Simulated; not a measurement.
# C2H7NSi (SMILES C=NC[SiH3]) at HF/3-21G

What is the vertical singlet–triplet gap of C2H7NSi at HF/3-21G? 

Program for the calculation: unnamed code.

72 further runs of the same task are left out: 72 set aside as unsound or not needed. Runs told in other sessions of the task aren't counted.

## 1. The molecule

C2H7NSi: 11 atoms, total charge 0, spin state singlet. SMILES: `C=NC[SiH3]`. The coordinates come from a PBE0-D4/def2-TZVP relaxation. This is one conformer, not always the lowest.

Bond lengths: C1–N2 1.259 Å, N2–C3 1.436 Å, C3–Si4 1.892 Å, C1–H5 1.089 Å, C1–H6 1.099 Å, C3–H7 1.095 Å, C3–H8 1.102 Å, Si4–H9 1.487 Å, Si4–H10 1.484 Å, Si4–H11 1.488 Å. Some angles: C1–N2–C3 118.6°, N2–C3–Si4 109.5°, N2–C1–H5 119.2°, N2–C1–H6 123.3°, N2–C3–H7 109.0°, N2–C3–H8 113.6°, Si4–C3–H7 106.9°, Si4–C3–H8 109.5°, C3–Si4–H9 109.5°, C3–Si4–H10 110.5°.

## 2. A single-point energy at HF/3-21G

input.yaml

```yaml
crystal:
  periodic: [false, false, false]
  atoms:
    - {symbol: C, position_ang: [-0.639400, 1.869300, 0.363900]}
    - {symbol: "N", position_ang: [-0.998600, 0.713100, 0.018000]}
    - {symbol: C, position_ang: [-0.299000, -0.417000, 0.562600]}
    - {symbol: Si, position_ang: [0.706300, -1.257400, -0.802700]}
    - {symbol: H, position_ang: [-1.145900, 2.733500, -0.063200]}
    - {symbol: H, position_ang: [0.166900, 2.059000, 1.086600]}
    - {symbol: H, position_ang: [-1.029900, -1.151400, 0.917900]}
    - {symbol: H, position_ang: [0.365200, -0.161700, 1.404500]}
    - {symbol: H, position_ang: [1.729600, -0.311300, -1.319900]}
    - {symbol: H, position_ang: [-0.179800, -1.683000, -1.914500]}
    - {symbol: H, position_ang: [1.389900, -2.450100, -0.232400]}
basis:
  gaussian:
    orbitals: 3-21G.json
hamiltonian:
  xc: hf
output: {orbitals: {seedname: orbitals}}
accuracy: high
```

The basis set 3-21G is read from a file made from the Basis Set Exchange's data (not shown).

The run is started by

```console
$ dft run input.yaml --threads 1 --pin off --max-ram 3480MiB --events-out events.jsonl --progress --plain --runs-dir runs
```

The program printed:

```text
Warning: RAYON_NUM_THREADS=1 ignored (pool sized by the plan → 1); use --threads N
Functional definition: HF
  name "HF"
  exchange = exact_x
  correlation = 0
1333 factors; integrals over basis functions are off by at most 4.0e-9 eV
mean field evaluation 1: about -11450.3078 eV, gradient 2.1e1 eV
mean field evaluation 2: about -11450.7327 eV, gradient 2.1e1 eV
mean field evaluation 4: about -11452.1228 eV, gradient 3.5e0 eV
mean field evaluation 8: about -11452.1622 eV, gradient 2.5e-1 eV
mean field evaluation 16: about -11452.1627 eV, gradient 2.5e-8 eV
mean field -11452.16270103 eV, -420.8592167081 hartree, gradient 3.4e-8 eV, S^2 0.000000; 0 other end points of the search recorded, 0 dependent functions left out
reference -11452.16270103 eV, -420.8592167081 hartree; 20, 20 occupied and 34, 34 virtual orbitals, 1333 factors
Total energy: -11452.16270103 eV, -420.8592167081 hartree
```

Wall time 0.76 s (1 thread of Arm Neoverse V2, shared host); peak memory 0.12 GiB.

## 3. The triplet at the same level

molecule.yaml

```yaml
crystal:
  periodic: [false, false, false]
  atoms:
    - symbol: C
      position_ang: [-0.639400, 1.869300, 0.363900]
    - symbol: "N"
      position_ang: [-0.998600, 0.713100, 0.018000]
    - symbol: C
      position_ang: [-0.299000, -0.417000, 0.562600]
    - symbol: Si
      position_ang: [0.706300, -1.257400, -0.802700]
    - symbol: H
      position_ang: [-1.145900, 2.733500, -0.063200]
    - symbol: H
      position_ang: [0.166900, 2.059000, 1.086600]
    - symbol: H
      position_ang: [-1.029900, -1.151400, 0.917900]
    - symbol: H
      position_ang: [0.365200, -0.161700, 1.404500]
    - symbol: H
      position_ang: [1.729600, -0.311300, -1.319900]
    - symbol: H
      position_ang: [-0.179800, -1.683000, -1.914500]
    - symbol: H
      position_ang: [1.389900, -2.450100, -0.232400]
basis:
  gaussian:
    orbitals: 3-21G.json
output: {orbitals: {seedname: orbitals}}
magnetization:
  spin_polarized: true
  initial_magnetization: 2
hamiltonian:
  xc: hf
accuracy: high
```

The basis set 3-21G is read from a file made from the Basis Set Exchange's data (not shown).

The run is started by

```console
$ dft run molecule.yaml --threads 1 --pin off --max-ram 3480MiB --events-out events.jsonl --progress --plain --runs-dir runs
```

The program printed:

```text
Warning: RAYON_NUM_THREADS=1 ignored (pool sized by the plan → 1); use --threads N
[... 4 set-up lines as earlier in the session ...]
1333 factors; integrals over basis functions are off by at most 4.0e-9 eV
mean field evaluation 1: about -11445.8377 eV, gradient 1.5e1 eV
mean field evaluation 2: about -11446.3218 eV, gradient 1.5e1 eV
mean field evaluation 4: about -11448.5343 eV, gradient 2.5e0 eV
mean field evaluation 8: about -11448.6625 eV, gradient 2.6e-1 eV
mean field evaluation 16: about -11448.6720 eV, gradient 6.6e-5 eV
mean field evaluation 32: about -11448.5031 eV, gradient 3.1e-1 eV
mean field evaluation 64: about -11448.3752 eV, gradient 3.4e-1 eV
mean field evaluation 96: about -11448.6652 eV, gradient 1.3e-1 eV
mean field evaluation 128: about -11448.6720 eV, gradient 8.6e-8 eV
mean field -11448.67200108 eV, -420.7309358510 hartree, gradient 8.2e-8 eV, S^2 2.014057; 3 other end points of the search recorded, 0 dependent functions left out
reference -11448.67200108 eV, -420.7309358510 hartree; 21, 19 occupied and 33, 35 virtual orbitals, 1333 factors
Total energy: -11448.67200108 eV, -420.7309358510 hartree
```

It took 2.6 s on 1 thread of Arm Neoverse V2, shared host; peak memory 0.16 GiB.

## 4. What came out

Level: HF/3-21G.

```
                                        quantity          value
                           singlet: total energy  -420.85922 Eh
                            singlet: HOMO energy      -10.63 eV
                            singlet: LUMO energy        4.25 eV
                          singlet: HOMO–LUMO gap       14.88 eV
                           triplet: total energy  -420.73094 Eh
     triplet: HOMO energy (highest over α and β)       -6.42 eV
      triplet: LUMO energy (lowest over α and β)        1.82 eV
                                   triplet: ⟨S²⟩          2.014
vertical energy of the triplet above the singlet       3.491 eV
```

At this shape the triplet lies 3.49 eV (337 kJ/mol) above the singlet.
